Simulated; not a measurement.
# SiAg: what a guessed cell relaxes into, part 2 of 2

Where does this trial cell of SiAg go when cell and atoms are let free?

DFT PBE, scalar-relativistic, plane waves, PAW.

## 4. Full relaxation

The end of the coarse run is made exact in the group found at a tolerance of 0.06 Å and reduced to its primitive cell.

input.yaml reads:

```yaml
crystal:
  lattice:
    - [3.5667741646, 0.0, 0.0]
    - [0.0, 3.5667741646, 0.0]
    - [0.0, 0.0, 5.2929129412]
  atoms:
    - { symbol: Si, position: [0.5, 0.0, 0.8963667723] }
    - { symbol: Si, position: [0.0, 0.5, 0.1036332277] }
    - { symbol: Ag, position: [0.5, 0.0, 0.378675985] }
    - { symbol: Ag, position: [0.0, 0.5, 0.621324015] }
basis:
  ecutwfc: 420
kpoints:
  mp_grid: { grid: [14, 14, 10] }
hamiltonian:
  xc: pbe
scf:
  occupations: { method: gaussian, width: 0.1 }
output:
  forces: true
  stress: true
  eigenvalues: true
relax:
  adjacent_minimum: "off"
  f_tol: 0.01
  max_steps: 80
  cell: { stress_tol: 0.05 }
```

The run is started by

```bash
> dft run input.yaml --threads 1 --pin off --max-ram 2560MiB --backend cpu --events-out ev --progress --plain --runs-dir out
```

What it wrote (excerpt; [...] marks lines left out):

```text
Warning: RAYON_NUM_THREADS=1 ignored (pool sized by the plan → 1); use --threads N
[...]
Pseudopotentials: kind: paw
Pseudopotential: Si, paw, valence charge 4, recommended cutoff 420 eV (normal), Si.paw
Pseudopotential: Ag, paw, valence charge 19, recommended cutoff 420 eV (normal), Ag.paw
Functional definition: PBE
[...]
Crystal: 4 atoms, lattice volume = 67.336 Å³
Basis set: ecut = 420 eV, 1293 PW (Γ), exchange–correlation on 48×48×72 points (8 copies of the dense FFT grid, shifted against one another)
Bands: 28, of which v1, the nominal top of the filled ones, is band 23 counted from 1 (22 counted from 0)
Symmetry: 16 space group operations
Space group: P4/nmm (ITA 129), of the structure as read, at distance tolerance 4.1e-5 Å
k-points: 216 of 1960
[...]
SCF iter   1: F=—  HF=-16451.447635 eV  |F-HF|=—  |Δ(HF+E_count)|=         —  Δρ=2.17e-3  dr2=3.31e-3  ethr=1.77e-3  ⟨swp⟩=5.4  Hψ=23785  notcnv=0
[...]
  atom   4  Ag     0.00000000     0.00000000     0.00133914
[...]
--- Stress (GPa, compression-positive) ---
        0.018959       0.000000       0.000000
        0.000000       0.018959       0.000000
        0.000000       0.000000      -0.028843
  P = ⅓ Tr σ = 0.0030 GPa (0.030 kbar)
--- Band table (eV; the first three rows and the last of 216) ---
[... band rows left out ...]
[...]
--- Relaxed structure (3 steps of the walk, 3 accepted, 1 SCFs on fresh bases) ---
  F+E_penalty+E_count = -16451.44943572 eV   max|allowed force component| = 8.930e-3 eV/Å   (the final SCF, on the basis selected at the relaxed cell)
  cell:  # Å, volume = 67.3138 Å³
    - [3.5721761525587814, 2.6382794751807595e-36, 0.0]
    - [2.6382794751807595e-36, 3.5721761525587814, 0.0]
    - [0.0, 0.0, 5.275196454368573]
  atoms:
    - { symbol: Si, position: [0.5, -2.636543378583347e-38, 0.8968338948891033] }
    - { symbol: Si, position: [2.1092347028666824e-36, 0.5, 0.10316610511089691] }
    - { symbol: Ag, position: [0.5, 2.636543378583355e-38, 0.3801959240285447] }
    - { symbol: Ag, position: [-2.109234702866682e-36, 0.5, 0.6198040759714554] }
```

It took 3.6 min on 1 thread of Intel Xeon at 2.50GHz (Skylake/Cascade Lake), shared host; peak memory 0.59 GiB.

Step by step:

| step | E - E(step 1) (eV/cell) | largest force component (eV/Å) | pressure (GPa) | volume (Å³) |
| --- | --- | --- | --- | --- |
| 1 | 0.0000 | 0.0189 | -0.14 | 67.34 |
| 2 | -0.0003 | 0.0065 | 0.04 | 67.24 |
| 3 | -0.0004 | 0.0089 | 0.00 | 67.31 |
| 4 | -0.0004 | 0.0089 | 0.00 | 67.31 |

Step 1 is the start. Step 4 repeats the geometry before it on a plane-wave basis chosen anew for that cell, so its energy need not be comparable with the rows above.

|  | before | after | change |
| --- | --- | --- | --- |
| a (Å) | 3.567 | 3.572 | +0.2 % |
| b (Å) | 3.567 | 3.572 | +0.2 % |
| c (Å) | 5.293 | 5.275 | -0.3 % |
| volume (Å³/atom) | 16.83 | 16.83 | 0.0 % |
| shortest distance (Å) | 2.553 | 2.550 | -0.1 % |
| space group (0.01 Å) | P4/nmm | P4/nmm | same |

Forces and stress were held to the start's 16 operations: a distortion of lower symmetry was not tested.

## 5. Changed: structure, dispersion d4

input.yaml reads:

```yaml
crystal:
  lattice:
    - [3.5721761526, 0.0, 0.0]
    - [0.0, 3.5721761526, 0.0]
    - [0.0, 0.0, 5.2751964544]
  atoms:
    - { symbol: Si, position: [0.5, 0.0, 0.8968338949] }
    - { symbol: Si, position: [0.0, 0.5, 0.1031661051] }
    - { symbol: Ag, position: [0.5, 0.0, 0.380195924] }
    - { symbol: Ag, position: [0.0, 0.5, 0.619804076] }
basis:
  ecutwfc: 420
kpoints:
  mp_grid: { grid: [14, 14, 10] }
hamiltonian:
  xc: pbe
  dispersion: d4
scf:
  occupations: { method: gaussian, width: 0.1 }
output:
  forces: true
  eigenvalues: true
  stress: true
```

The run is started by

```bash
> dft run input.yaml --threads 1 --pin off --max-ram 2560MiB --backend cpu --events-out ev --progress --plain --runs-dir out
```

What it wrote (excerpt; [...] marks lines left out):

```text
Warning: RAYON_NUM_THREADS=1 ignored (pool sized by the plan → 1); use --threads N
[...]
Pseudopotentials: kind: paw
Pseudopotential: Si, paw, valence charge 4, recommended cutoff 420 eV (normal), Si.paw
Pseudopotential: Ag, paw, valence charge 19, recommended cutoff 420 eV (normal), Ag.paw
Functional definition: PBE
[...]
Crystal: 4 atoms, lattice volume = 67.314 Å³
Basis set: ecut = 420 eV, 1293 PW (Γ), exchange–correlation on 48×48×72 points (8 copies of the dense FFT grid, shifted against one another)
Bands: 28, of which v1, the nominal top of the filled ones, is band 23 counted from 1 (22 counted from 0)
Symmetry: 16 space group operations
Space group: P4/nmm (ITA 129), of the structure as read, at distance tolerance 4.1e-5 Å
k-points: 216 of 1960
[...]
SCF iter   1: F=—  HF=-16453.372146 eV  |F-HF|=—  |Δ(HF+E_count)|=         —  Δρ=2.16e-3  dr2=3.06e-3  ethr=1.77e-3  ⟨swp⟩=5.4  Hψ=23742  notcnv=0
[...]
SCF iter   7: F=-16453.373574 eV  HF=-16453.373574 eV  |F-HF|=4.09e-9  |Δ(HF+E_count)|=   4.52e-8  Δρ=2.41e-6  dr2=6.16e-9  ethr=2.17e-10  ⟨swp⟩=5.9  Hψ=22622  notcnv=0
[...]
SCF converged after 7 iterations
Free energy (F): -16453.373574 eV
[...]
E sigma→0 (E₀):  -16453.370028 eV
Entropy (-TS):   -0.007091 eV (-1.773 meV/atom)
Fermi energy:    13.448684 eV
[...]
--- Forces (eV/Å), atoms counted from 1 ---
  atom   1  Si     0.00000000     0.00000000    -0.00532038
  atom   2  Si     0.00000000     0.00000000     0.00532038
  atom   3  Ag     0.00000000     0.00000000    -0.00860493
  atom   4  Ag     0.00000000     0.00000000     0.00860493
[...]
--- Stress (GPa, compression-positive) ---
       -4.240978       0.000000       0.000000
        0.000000      -4.240978       0.000000
        0.000000       0.000000      -4.593726
  P = ⅓ Tr σ = -4.3586 GPa (-43.586 kbar)
--- Band table (eV; the first three rows and the last of 216) ---
[... band rows left out ...]
[...]
```

Run time: 46 s. Hardware: 1 thread of Intel Xeon at 2.50GHz (Skylake/Cascade Lake), shared host; peak memory 0.55 GiB.

| run | ending | energy change | pressure (GPa) | gap (eV) | force (eV/Å) | cycles | time |
| --- | --- | --- | --- | --- | --- | --- | --- |
| step 4 | converged | 0 | 0.0 | 0.00 | 0.01 | - | 3.6 min |
| variant | converged | -481.0 meV/atom (offset of the dispersion model) | -4.4 | 0.00 | 0.01 | 7 | 46 s |

Changing the dispersion term moves the energy by -481.0 meV/atom, and the pressure goes from 0.0 to -4.4 GPa. The dispersion term adds attraction between atoms and pulls the pressure down.

## 6. Summary of results

What follows sums up all 2 parts. Changes of volume or cell count from the first structure of part 1.

| quantity | value |
| --- | --- |
| symmetry at the end (tolerance 0.05 Å) | space group P4/nmm (No. 129) |
| conventional cell | a = 3.572 Å, b = 3.572 Å, c = 5.275 Å, α = 90.00°, β = 90.00°, γ = 90.00° |
| volume | 16.83 Å³/atom |
| energy over the elements | +0.32 eV/atom |
| gap on the mesh | none (metal) |

What this shows: The space group P4/nmm (No. 129) is kept, and the volume per atom grows by 0.9 % from the first guess. The formation energy is positive, so the separate elements lie lower. No finished test with a distortion of lower symmetry is shown, so the end may be a saddle point.
